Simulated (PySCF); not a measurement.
# Rn⁺: excitation energy in ANO-RCC-VTZP

Each state of radon is computed at each level; their differences give the excitation energy. How far do the methods differ?

The numbers are computed with PySCF 2.14.0 (unrestricted determinants in a Gaussian basis, no spin-orbit coupling in the energies), except any that are marked as measured or tabulated.

**1. The system**

| Quantity | Value |
| --- | --- |
| Element | radon (Z = 86) |
| Basis | ANO-RCC-VTZP |
| Hamiltonian | scalar relativity by spin-free X2C-1e |
| State 1 | Rn⁺: [Xe] 4f14 5d10 6s1 6p5 6d1, one real determinant (an excited configuration) |
| Needed too, but not shown | Rn⁺ [Xe] 4f14 5d10 6s2 6p5 (2P) |
| Methods | UHF, LDA, PBE, PBE0, r2SCAN, TPSS, TPSSh, PBEsol |

The outer shells:

Rn+ [Xe] 4f14 5d10 6s1 6p5 6d1
```
[Xe] core
4f [↑↓][↑↓][↑↓][↑↓][↑↓][↑↓][↑↓]
5d [↑↓][↑↓][↑↓][↑↓][↑↓]
6s [↑ ]
6p [↑↓][↑↓][↑ ]
6d [↑ ][  ][  ][  ][  ]
```

One driver process ran all states and methods and kept the integrals in memory. Each run is shown as a PySCF script that sums up its settings (the driver passes frozen orbitals as a list and adds second-order terms of double hybrids); the logs are those of the runs themselves. The driver starts from symmetry-adapted Hartree-Fock orbitals, holds the occupation by maximum overlap and uses a logarithmic radial grid for functionals, so a plain start would take other cycles.

The integrals over 93 functions and the set-up took 54 s of CPU time.

**2. Rn⁺ [Xe] 4f14 5d10 6s1 6p5 6d1: the ladder of methods**

Level: UHF.

input.py reads:

```python
from pyscf import gto, scf, dft, mp, cc
import basis_set_exchange as bse
mol = gto.M(atom="Rn 0 0 0", charge=1, spin=3, symmetry="D2h",
            basis=gto.basis.parse(bse.get_basis("ANO-RCC-VTZP", elements=["Rn"], fmt="nwchem")),
            nucmod="G")
mf = scf.UHF(mol).sfx2c1e()
mf.irrep_nelec = {'Ag': (13, 11), 'B1g': (3, 3), 'B2g': (3, 3), 'B3g': (3, 3), 'Au': (1, 1), 'B1u': (7, 6), 'B2u': (7, 7), 'B3u': (7, 7)}
mf.kernel()
```

The log of the run:

```text
damping factor = 0
level_shift factor = 0
DIIS = <class 'pyscf.scf.diis.CDIIS'>
diis_start_cycle = 1
diis_space = 10
diis_damp = 0
SCF conv_tol = 1e-09
SCF conv_tol_grad = None
number electrons alpha = 44  beta = 41
cycle= 1 E= -23553.4882418567  delta_E= -0.00692  |g|= 0.0299  |ddm|= 0.103
cycle= 2 E= -23553.4901631849  delta_E= -0.00192  |g|= 0.0176  |ddm|= 0.0716
cycle= 3 E= -23553.4919527607  delta_E= -0.00179  |g|= 0.0138  |ddm|= 0.0905
cycle= 4 E= -23553.4937948528  delta_E= -0.00184  |g|= 0.0117  |ddm|= 0.11
cycle= 5 E= -23553.496603966  delta_E= -0.00281  |g|= 0.0076  |ddm|= 0.239
cycle= 6 E= -23553.4971609981  delta_E= -0.000557  |g|= 0.00523  |ddm|= 0.088
cycle= 7 E= -23553.4973472362  delta_E= -0.000186  |g|= 0.00287  |ddm|= 0.0456
cycle= 8 E= -23553.4974719544  delta_E= -0.000125  |g|= 0.00366  |ddm|= 0.0876
cycle= 9 E= -23553.4974800931  delta_E= -8.14e-06  |g|= 0.00122  |ddm|= 0.00561
cycle= 10 E= -23553.4974812407  delta_E= -1.15e-06  |g|= 7.44e-05  |ddm|= 0.00297
cycle= 11 E= -23553.4974812462  delta_E= -5.5e-09  |g|= 4.74e-06  |ddm|= 0.000331
cycle= 12 E= -23553.4974812463  delta_E= -2.55e-11  |g|= 1.04e-06  |ddm|= 1.29e-05
converged SCF energy = -23553.4974812463  <S^2> = 3.7673369  2S+1 = 4.0086591
```

It used 2.4 s of CPU time after the integrals (shared host).

Orbital energies by shell (radii are means over both spins):

```
shell  electrons  mean orbital energy (eV)  spread (eV)  rms radius (bohr)
 1s α          1                  -98957.6            0             0.0169
 1s β          1                  -98957.3            0             0.0169
 2s α          1                  -18196.1            0             0.0683
 2s β          1                  -18195.9            0             0.0683
 2p α          3                  -15527.8        0.077             0.0635
 2p β          3                  -15527.7        0.041             0.0635
 3s α          1                   -4550.3            0              0.174
 3s β          1                   -4550.1            0              0.174
 3p α          3                   -3781.4        0.112              0.178
 3p β          3                   -3781.2        0.028              0.178
 3d α          5                   -2997.9        0.160              0.163
 3d β          5                   -2997.8        0.091              0.163
 4s α          1                   -1136.9            0              0.379
 4s β          1                   -1136.5            0              0.379
 4p α          3                   -879.78        0.197              0.404
 4p β          3                   -879.50        0.054              0.404
 4d α          5                   -581.50        0.307              0.427
 4d β          5                   -581.33        0.161              0.427
 4f α          7                   -259.53        0.252              0.442
 4f β          7                   -259.40        0.203              0.442
 5s α          1                   -242.02            0              0.821
 5s β          1                   -240.83            0              0.821
 5p α          3                   -163.85        0.484              0.922
 5p β          3                   -163.08        0.147              0.922
 5d α          5                   -69.913        0.860               1.14
 5d β          5                   -68.965        0.131               1.14
 6s α          1                   -42.245            0               1.97
 6p α          3                   -23.496        1.780               2.47
 6p β          2                   -19.074            0               2.47
 6d α          1                    -6.200            0               3.02
```

⟨S²⟩ = 3.767, ⟨L²⟩ = 6.35.

Spin-orbit constants on these orbitals (cm⁻¹; bare nucleus, screened nucleus, mean field): 6p 18030, 17610, n/a; 6d 1491, 1317, n/a. To first order in LS coupling the lowest level has J = 9/2 and lies 0.929 eV below the centre of the term.

⟨L²⟩ = 6.35 against 12 for a pure F term, so this real determinant mixes terms. Spin-orbit coupling, absent here, splits the open shell strongly. The s, p, d and f populations moved away from the nominal configuration during the SCF.

Level: LDA.

input.py, as changed from the run before:

```diff
@@ -5,3 +5,3 @@
             nucmod="G")
-mf = scf.UHF(mol).sfx2c1e()
+mf = dft.UKS(mol, xc="LDA,VWN").sfx2c1e()
 mf.irrep_nelec = {'Ag': (13, 11), 'B1g': (3, 3), 'B2g': (3, 3), 'B3g': (3, 3), 'Au': (1, 1), 'B1u': (7, 6), 'B2u': (7, 7), 'B3u': (7, 7)}
```

The log of the run:

```text
damping factor = 0
level_shift factor = 0
DIIS = <class 'pyscf.scf.diis.CDIIS'>
diis_start_cycle = 1
diis_space = 10
diis_damp = 0
SCF conv_tol = 1e-09
SCF conv_tol_grad = None
number electrons alpha = 44  beta = 41
XC functionals = LDA,VWN
    P. A. M. Dirac.,  Math. Proc. Cambridge Philos. Soc. 26, 376 (1930)
    F. Bloch.,  Z. Phys. 57, 545 (1929)
    S. H. Vosko, L. Wilk, and M. Nusair.,  Can. J. Phys. 58, 1200 (1980)
cycle= 1 E= -23546.2939079025  delta_E= -0.0239  |g|= 0.127  |ddm|= 0.528
cycle= 2 E= -23546.2949206301  delta_E= -0.00101  |g|= 0.0584  |ddm|= 0.043
cycle= 3 E= -23546.295142874  delta_E= -0.000222  |g|= 0.00876  |ddm|= 0.0303
cycle= 4 E= -23546.2951542215  delta_E= -1.13e-05  |g|= 0.000985  |ddm|= 0.00657
cycle= 5 E= -23546.295154624  delta_E= -4.02e-07  |g|= 0.000189  |ddm|= 0.00192
cycle= 6 E= -23546.2951546165  delta_E= 7.48e-09  |g|= 4.22e-05  |ddm|= 0.00107
cycle= 7 E= -23546.2951546172  delta_E= -6.88e-10  |g|= 5.41e-06  |ddm|= 0.000166
converged SCF energy = -23546.2951546172  <S^2> = 3.7512417  2S+1 = 4.0006208
```

CPU time 4.1 s on a shared host, the integrals not counted.

Level: PBE.

input.py, as changed from the run before:

```diff
@@ -5,3 +5,3 @@
             nucmod="G")
-mf = dft.UKS(mol, xc="LDA,VWN").sfx2c1e()
+mf = dft.UKS(mol, xc="PBE").sfx2c1e()
 mf.irrep_nelec = {'Ag': (13, 11), 'B1g': (3, 3), 'B2g': (3, 3), 'B3g': (3, 3), 'Au': (1, 1), 'B1u': (7, 6), 'B2u': (7, 7), 'B3u': (7, 7)}
```

The log of the run:

```text
damping factor = 0
level_shift factor = 0
DIIS = <class 'pyscf.scf.diis.CDIIS'>
diis_start_cycle = 1
diis_space = 10
diis_damp = 0
SCF conv_tol = 1e-09
SCF conv_tol_grad = None
number electrons alpha = 44  beta = 41
XC functionals = PBE
    J. P. Perdew, K. Burke, and M. Ernzerhof.,  Phys. Rev. Lett. 77, 3865 (1996)
    J. P. Perdew, K. Burke, and M. Ernzerhof.,  Phys. Rev. Lett. 78, 1396 (1997)
    J. P. Perdew, K. Burke, and M. Ernzerhof.,  Phys. Rev. Lett. 77, 3865 (1996)
    J. P. Perdew, K. Burke, and M. Ernzerhof.,  Phys. Rev. Lett. 78, 1396 (1997)
cycle= 1 E= -23560.2819785224  delta_E= -0.0158  |g|= 0.114  |ddm|= 0.901
cycle= 2 E= -23560.2824820494  delta_E= -0.000504  |g|= 0.0609  |ddm|= 0.247
cycle= 3 E= -23560.2829512318  delta_E= -0.000469  |g|= 0.0112  |ddm|= 0.0738
cycle= 4 E= -23560.2829544662  delta_E= -3.23e-06  |g|= 0.00242  |ddm|= 0.0369
cycle= 5 E= -23560.2829506841  delta_E= 3.78e-06  |g|= 0.00127  |ddm|= 0.0258
cycle= 6 E= -23560.2829512653  delta_E= -5.81e-07  |g|= 0.0002  |ddm|= 0.00379
cycle= 7 E= -23560.2829512679  delta_E= -2.63e-09  |g|= 5.8e-05  |ddm|= 0.00157
cycle= 8 E= -23560.282951269  delta_E= -1.04e-09  |g|= 3.04e-06  |ddm|= 0.000248
cycle= 9 E= -23560.2829512689  delta_E= 1.82e-11  |g|= 1.44e-07  |ddm|= 7.35e-06
converged SCF energy = -23560.2829512689  <S^2> = 3.751567  2S+1 = 4.0007834
```

It used 9.8 s of CPU time after the integrals (shared host).

Level: PBE0.

input.py, as changed from the run before:

```diff
@@ -5,3 +5,3 @@
             nucmod="G")
-mf = dft.UKS(mol, xc="PBE").sfx2c1e()
+mf = dft.UKS(mol, xc="PBE0").sfx2c1e()
 mf.irrep_nelec = {'Ag': (13, 11), 'B1g': (3, 3), 'B2g': (3, 3), 'B3g': (3, 3), 'Au': (1, 1), 'B1u': (7, 6), 'B2u': (7, 7), 'B3u': (7, 7)}
```

The log of the run:

```text
damping factor = 0
level_shift factor = 0
DIIS = <class 'pyscf.scf.diis.CDIIS'>
diis_start_cycle = 1
diis_space = 10
diis_damp = 0
SCF conv_tol = 1e-09
SCF conv_tol_grad = None
number electrons alpha = 44  beta = 41
XC functionals = PBE0
    C. Adamo and V. Barone.,  J. Chem. Phys. 110, 6158 (1999)
    M. Ernzerhof and G. E. Scuseria.,  J. Chem. Phys. 110, 5029 (1999)
cycle= 1 E= -23559.8944512934  delta_E= -0.0163  |g|= 0.0671  |ddm|= 0.239
cycle= 2 E= -23559.8980073266  delta_E= -0.00356  |g|= 0.0247  |ddm|= 0.199
cycle= 3 E= -23559.9003515778  delta_E= -0.00234  |g|= 0.0132  |ddm|= 0.148
cycle= 4 E= -23559.9024930543  delta_E= -0.00214  |g|= 0.0118  |ddm|= 0.144
cycle= 5 E= -23559.9060204572  delta_E= -0.00353  |g|= 0.00906  |ddm|= 0.301
cycle= 6 E= -23559.9060325759  delta_E= -1.21e-05  |g|= 0.00956  |ddm|= 0.0122
cycle= 7 E= -23559.8816554291  delta_E= 0.0244  |g|= 0.0654  |ddm|= 1.37
cycle= 8 E= -23559.8816628271  delta_E= -7.4e-06  |g|= 0.0653  |ddm|= 0.000666
cycle= 9 E= -23559.8812781598  delta_E= 0.000385  |g|= 0.0694  |ddm|= 0.00669
cycle= 10 E= -23559.8844973017  delta_E= -0.00322  |g|= 0.0158  |ddm|= 0.121
cycle= 11 E= -23559.8846143537  delta_E= -0.000117  |g|= 0.00553  |ddm|= 0.0383
cycle= 12 E= -23559.8846155811  delta_E= -1.23e-06  |g|= 0.00498  |ddm|= 0.00518
cycle= 13 E= -23559.8846260683  delta_E= -1.05e-05  |g|= 0.00131  |ddm|= 0.0184
cycle= 14 E= -23559.8846268598  delta_E= -7.91e-07  |g|= 0.000143  |ddm|= 0.00673
cycle= 15 E= -23559.8846268728  delta_E= -1.3e-08  |g|= 3.77e-06  |ddm|= 0.000351
cycle= 16 E= -23559.8846268728  delta_E=    0  |g|= 6.18e-07  |ddm|= 1.95e-05
converged SCF energy = -23559.8846268728  <S^2> = 3.7517183  2S+1 = 4.000859
```

It used 18 s of CPU time after the integrals (shared host).

⟨L²⟩ = 5.84 against 12 for a pure F term, so this real determinant mixes terms. Spin-orbit coupling, absent here, splits the open shell strongly. The s, p, d and f populations moved away from the nominal configuration during the SCF.

Level: r2SCAN.

input.py, as changed from the run before:

```diff
@@ -5,3 +5,3 @@
             nucmod="G")
-mf = dft.UKS(mol, xc="PBE0").sfx2c1e()
+mf = dft.UKS(mol, xc="R2SCAN").sfx2c1e()
 mf.irrep_nelec = {'Ag': (13, 11), 'B1g': (3, 3), 'B2g': (3, 3), 'B3g': (3, 3), 'Au': (1, 1), 'B1u': (7, 6), 'B2u': (7, 7), 'B3u': (7, 7)}
```

The log of the run:

```text
damping factor = 0
level_shift factor = 0
DIIS = <class 'pyscf.scf.diis.CDIIS'>
diis_start_cycle = 1
diis_space = 10
diis_damp = 0
SCF conv_tol = 1e-09
SCF conv_tol_grad = None
number electrons alpha = 44  beta = 41
XC functionals = R2SCAN
    J. W. Furness, A. D. Kaplan, J. Ning, J. P. Perdew, and J. Sun.,  J. Phys. Chem. Lett. 11, 8208-8215 (2020)
    J. W. Furness, A. D. Kaplan, J. Ning, J. P. Perdew, and J. Sun.,  J. Phys. Chem. Lett. 11, 9248-9248 (2020)
    J. W. Furness, A. D. Kaplan, J. Ning, J. P. Perdew, and J. Sun.,  J. Phys. Chem. Lett. 11, 8208-8215 (2020)
    J. W. Furness, A. D. Kaplan, J. Ning, J. P. Perdew, and J. Sun.,  J. Phys. Chem. Lett. 11, 9248-9248 (2020)
cycle= 1 E= -23560.0713963295  delta_E= -0.0242  |g|= 0.106  |ddm|= 0.601
cycle= 2 E= -23560.0757190385  delta_E= -0.00432  |g|= 0.0522  |ddm|= 0.32
cycle= 3 E= -23560.0764343489  delta_E= -0.000715  |g|= 0.0123  |ddm|= 0.0897
cycle= 4 E= -23560.0766960532  delta_E= -0.000262  |g|= 0.00542  |ddm|= 0.0695
cycle= 5 E= -23560.0511849686  delta_E= 0.0255  |g|= 0.0705  |ddm|= 1.41
cycle= 6 E= -23560.0509634265  delta_E= 0.000222  |g|= 0.0727  |ddm|= 0.00674
cycle= 7 E= -23560.050245534  delta_E= 0.000718  |g|= 0.0793  |ddm|= 0.0156
cycle= 8 E= -23560.0511610708  delta_E= -0.000916  |g|= 0.071  |ddm|= 0.0114
cycle= 9 E= -23560.0535405867  delta_E= -0.00238  |g|= 0.0417  |ddm|= 0.0411
cycle= 10 E= -23560.0546638937  delta_E= -0.00112  |g|= 0.0149  |ddm|= 0.0397
cycle= 11 E= -23560.071702287  delta_E= -0.017  |g|= 0.0679  |ddm|= 1.37
cycle= 12 E= -23560.0556143653  delta_E= 0.0161  |g|= 0.0181  |ddm|= 1.21
cycle= 13 E= -23560.0733379849  delta_E= -0.0177  |g|= 0.0657  |ddm|=  1.3
cycle= 14 E= -23560.0732931511  delta_E= 4.48e-05  |g|= 0.0699  |ddm|= 0.117
cycle= 15 E= -23560.0547829406  delta_E= 0.0185  |g|= 0.00541  |ddm|= 1.41
cycle= 16 E= -23560.0547913688  delta_E= -8.43e-06  |g|= 0.00444  |ddm|= 0.00203
cycle= 17 E= -23560.0547989058  delta_E= -7.54e-06  |g|= 0.00531  |ddm|= 0.0119
cycle= 18 E= -23560.0547744176  delta_E= 2.45e-05  |g|= 0.00108  |ddm|= 0.0543
cycle= 19 E= -23560.0547712137  delta_E= 3.2e-06  |g|= 0.000361  |ddm|= 0.0188
cycle= 20 E= -23560.0547712177  delta_E= -3.91e-09  |g|= 0.000204  |ddm|= 0.00441
cycle= 21 E= -23560.0547712378  delta_E= -2.01e-08  |g|= 4.68e-05  |ddm|= 0.000536
cycle= 22 E= -23560.0547712338  delta_E= 3.94e-09  |g|= 1.29e-05  |ddm|= 0.000518
cycle= 23 E= -23560.054771233  delta_E= 8.51e-10  |g|= 2.92e-06  |ddm|= 0.00028
converged SCF energy = -23560.054771233  <S^2> = 3.7531884  2S+1 = 4.0015939
```

It used 46 s of CPU time after the integrals (shared host).

⟨L²⟩ = 5.47 against 12 for a pure F term, so this real determinant mixes terms. Spin-orbit coupling, absent here, splits the open shell strongly. The s, p, d and f populations moved away from the nominal configuration during the SCF.

Level: TPSS.

input.py, as changed from the run before:

```diff
@@ -5,3 +5,3 @@
             nucmod="G")
-mf = dft.UKS(mol, xc="R2SCAN").sfx2c1e()
+mf = dft.UKS(mol, xc="TPSS").sfx2c1e()
 mf.irrep_nelec = {'Ag': (13, 11), 'B1g': (3, 3), 'B2g': (3, 3), 'B3g': (3, 3), 'Au': (1, 1), 'B1u': (7, 6), 'B2u': (7, 7), 'B3u': (7, 7)}
```

The log of the run:

```text
damping factor = 0
level_shift factor = 0
DIIS = <class 'pyscf.scf.diis.CDIIS'>
diis_start_cycle = 1
diis_space = 10
diis_damp = 0
SCF conv_tol = 1e-09
SCF conv_tol_grad = None
number electrons alpha = 44  beta = 41
XC functionals = TPSS
    J. Tao, J. P. Perdew, V. N. Staroverov, and G. E. Scuseria.,  Phys. Rev. Lett. 91, 146401 (2003)
    J. P. Perdew, J. Tao, V. N. Staroverov, and G. E. Scuseria.,  J. Chem. Phys. 120, 6898 (2004)
    J. Tao, J. P. Perdew, V. N. Staroverov, and G. E. Scuseria.,  Phys. Rev. Lett. 91, 146401 (2003)
    J. P. Perdew, J. Tao, V. N. Staroverov, and G. E. Scuseria.,  J. Chem. Phys. 120, 6898 (2004)
cycle= 1 E= -23559.2390009244  delta_E= -0.0282  |g|= 0.124  |ddm|= 0.716
cycle= 2 E= -23559.2428444329  delta_E= -0.00384  |g|= 0.0652  |ddm|= 0.357
cycle= 3 E= -23559.2183060167  delta_E= 0.0245  |g|= 0.0684  |ddm|= 1.41
cycle= 4 E= -23559.2189981557  delta_E= -0.000692  |g|= 0.0597  |ddm|= 0.00994
cycle= 5 E= -23559.2207863866  delta_E= -0.00179  |g|= 0.0291  |ddm|= 0.0521
cycle= 6 E= -23559.2212920738  delta_E= -0.000506  |g|= 0.0102  |ddm|= 0.0402
cycle= 7 E= -23559.2215391449  delta_E= -0.000247  |g|= 0.0089  |ddm|= 0.212
cycle= 8 E= -23559.2216778896  delta_E= -0.000139  |g|= 0.0126  |ddm|= 0.053
cycle= 9 E= -23559.2213591903  delta_E= 0.000319  |g|= 0.00334  |ddm|= 0.158
cycle= 10 E= -23559.240020263  delta_E= -0.0187  |g|= 0.0677  |ddm|=  1.4
cycle= 11 E= -23559.2401359475  delta_E= -0.000116  |g|= 0.0672  |ddm|= 0.0198
cycle= 12 E= -23559.2400651734  delta_E= 7.08e-05  |g|= 0.0674  |ddm|= 0.0151
cycle= 13 E= -23559.2400077987  delta_E= 5.74e-05  |g|= 0.0677  |ddm|= 0.00902
cycle= 14 E= -23559.2397919553  delta_E= 0.000216  |g|= 0.0685  |ddm|= 0.0308
cycle= 15 E= -23559.239841256  delta_E= -4.93e-05  |g|= 0.0684  |ddm|= 0.00855
cycle= 16 E= -23559.2213819687  delta_E= 0.0185  |g|= 0.00414  |ddm|= 1.41
cycle= 17 E= -23559.2213389925  delta_E= 4.3e-05  |g|= 0.00132  |ddm|= 0.103
cycle= 18 E= -23559.2213348357  delta_E= 4.16e-06  |g|= 9.83e-05  |ddm|= 0.0222
cycle= 19 E= -23559.2213348198  delta_E= 1.6e-08  |g|= 2.15e-05  |ddm|= 0.00121
cycle= 20 E= -23559.2213348196  delta_E= 1.6e-10  |g|= 1.79e-05  |ddm|= 3.65e-05
converged SCF energy = -23559.2213348196  <S^2> = 3.7518827  2S+1 = 4.0009412
```

It used 41 s of CPU time after the integrals (shared host).

⟨L²⟩ = 5.38 against 12 for a pure F term, so this real determinant mixes terms. Spin-orbit coupling, absent here, splits the open shell strongly. The s, p, d and f populations moved away from the nominal configuration during the SCF.

Level: TPSSh.

input.py, as changed from the run before:

```diff
@@ -5,3 +5,3 @@
             nucmod="G")
-mf = dft.UKS(mol, xc="TPSS").sfx2c1e()
+mf = dft.UKS(mol, xc="TPSSH").sfx2c1e()
 mf.irrep_nelec = {'Ag': (13, 11), 'B1g': (3, 3), 'B2g': (3, 3), 'B3g': (3, 3), 'Au': (1, 1), 'B1u': (7, 6), 'B2u': (7, 7), 'B3u': (7, 7)}
```

The log of the run:

```text
damping factor = 0
level_shift factor = 0
DIIS = <class 'pyscf.scf.diis.CDIIS'>
diis_start_cycle = 1
diis_space = 10
diis_damp = 0
SCF conv_tol = 1e-09
SCF conv_tol_grad = None
number electrons alpha = 44  beta = 41
XC functionals = TPSSH
    V. N. Staroverov, G. E. Scuseria, J. Tao, and J. P. Perdew.,  J. Chem. Phys. 119, 12129 (2003)
cycle= 1 E= -23559.1813105198  delta_E= -0.0204  |g|= 0.103  |ddm|= 0.368
cycle= 2 E= -23559.1858509964  delta_E= -0.00454  |g|= 0.0494  |ddm|= 0.282
cycle= 3 E= -23559.1876263475  delta_E= -0.00178  |g|= 0.0133  |ddm|= 0.146
cycle= 4 E= -23559.1886717241  delta_E= -0.00105  |g|= 0.00827  |ddm|= 0.119
cycle= 5 E= -23559.1896140679  delta_E= -0.000942  |g|= 0.00361  |ddm|= 0.21
cycle= 6 E= -23559.1895959014  delta_E= 1.82e-05  |g|= 0.00313  |ddm|= 0.0135
cycle= 7 E= -23559.1644679977  delta_E= 0.0251  |g|= 0.068  |ddm|= 1.41
cycle= 8 E= -23559.1644804329  delta_E= -1.24e-05  |g|= 0.0678  |ddm|= 0.000222
cycle= 9 E= -23559.1643458193  delta_E= 0.000135  |g|= 0.0693  |ddm|= 0.00181
cycle= 10 E= -23559.1655148403  delta_E= -0.00117  |g|= 0.0557  |ddm|= 0.0159
cycle= 11 E= -23559.1661987671  delta_E= -0.000684  |g|= 0.0459  |ddm|= 0.0115
cycle= 12 E= -23559.1659263911  delta_E= 0.000272  |g|= 0.05  |ddm|= 0.00539
cycle= 13 E= -23559.1667094631  delta_E= -0.000783  |g|= 0.037  |ddm|= 0.017
cycle= 14 E= -23559.1676397438  delta_E= -0.00093  |g|= 0.00457  |ddm|= 0.0501
cycle= 15 E= -23559.1674962619  delta_E= 0.000143  |g|= 0.0151  |ddm|= 0.0128
cycle= 16 E= -23559.1676293374  delta_E= -0.000133  |g|= 0.00562  |ddm|= 0.0118
cycle= 17 E= -23559.167647312  delta_E= -1.8e-05  |g|= 9.89e-05  |ddm|= 0.0176
cycle= 18 E= -23559.1676472043  delta_E= 1.08e-07  |g|= 5.19e-06  |ddm|= 0.00358
cycle= 19 E= -23559.1676472043  delta_E= 2.55e-11  |g|= 2.76e-07  |ddm|= 5.4e-05
converged SCF energy = -23559.1676472043  <S^2> = 3.7519076  2S+1 = 4.0009537
```

CPU time 41 s on a shared host, the integrals not counted.

⟨L²⟩ = 5.09 against 12 for a pure F term, so this real determinant mixes terms. Spin-orbit coupling, absent here, splits the open shell strongly. The s, p, d and f populations moved away from the nominal configuration during the SCF.

Level: PBEsol.

input.py, as changed from the run before:

```diff
@@ -5,3 +5,3 @@
             nucmod="G")
-mf = dft.UKS(mol, xc="TPSSH").sfx2c1e()
+mf = dft.UKS(mol, xc="PBEsol").sfx2c1e()
 mf.irrep_nelec = {'Ag': (13, 11), 'B1g': (3, 3), 'B2g': (3, 3), 'B3g': (3, 3), 'Au': (1, 1), 'B1u': (7, 6), 'B2u': (7, 7), 'B3u': (7, 7)}
```

The log of the run:

```text
damping factor = 0
level_shift factor = 0
DIIS = <class 'pyscf.scf.diis.CDIIS'>
diis_start_cycle = 1
diis_space = 10
diis_damp = 0
SCF conv_tol = 1e-09
SCF conv_tol_grad = None
number electrons alpha = 44  beta = 41
XC functionals = PBEsol
    J. P. Perdew, A. Ruzsinszky, G. I. Csonka, O. A. Vydrov, G. E. Scuseria, L. A. Constantin, X. Zhou, and K. Burke.,  Phys. Rev. Lett. 100, 136406 (2008)
    J. P. Perdew, A. Ruzsinszky, G. I. Csonka, O. A. Vydrov, G. E. Scuseria, L. A. Constantin, X. Zhou, and K. Burke.,  Phys. Rev. Lett. 100, 136406 (2008)
cycle= 1 E= -23553.5624099814  delta_E= -0.019  |g|= 0.124  |ddm|= 0.801
cycle= 2 E= -23553.563151095  delta_E= -0.000741  |g|= 0.0639  |ddm|= 0.179
cycle= 3 E= -23553.5635356495  delta_E= -0.000385  |g|= 0.0113  |ddm|= 0.0814
cycle= 4 E= -23553.5635597147  delta_E= -2.41e-05  |g|= 0.00161  |ddm|= 0.0147
cycle= 5 E= -23553.5635546833  delta_E= 5.03e-06  |g|= 0.00116  |ddm|= 0.0227
cycle= 6 E= -23553.5635553202  delta_E= -6.37e-07  |g|= 0.000172  |ddm|= 0.000911
cycle= 7 E= -23553.5635553322  delta_E= -1.2e-08  |g|= 3.59e-05  |ddm|= 0.000767
cycle= 8 E= -23553.5635553328  delta_E= -5.75e-10  |g|= 1.6e-06  |ddm|= 8.53e-05
converged SCF energy = -23553.5635553328  <S^2> = 3.7515971  2S+1 = 4.0007985
```

CPU time 8.9 s on a shared host, the integrals not counted.

Radial density 4πr²ρ of Rn⁺ at UHF, without picture-change correction:

```
r (bohr)   density  spin density
0.000294      5.78         0.001
0.000494      11.5         0.002
0.000831      21.7         0.004
 0.00140      39.2         0.006
 0.00235      65.9         0.010
 0.00395      99.2         0.015
 0.00665       125         0.016
  0.0112       123         0.011
  0.0188       106         0.012
  0.0316       139         0.038
  0.0532       160         0.016
  0.0895       131         0.025
   0.151       147         0.041
   0.253      93.6         0.125
   0.426      82.5         0.006
   0.716      31.8         0.335
    1.21      14.0         0.505
    2.03      4.62         1.635
    3.41      1.10         0.438
    5.74    0.0332         0.010
    9.65  1.74e-05         0.000
```

[end of part 1 of 2]
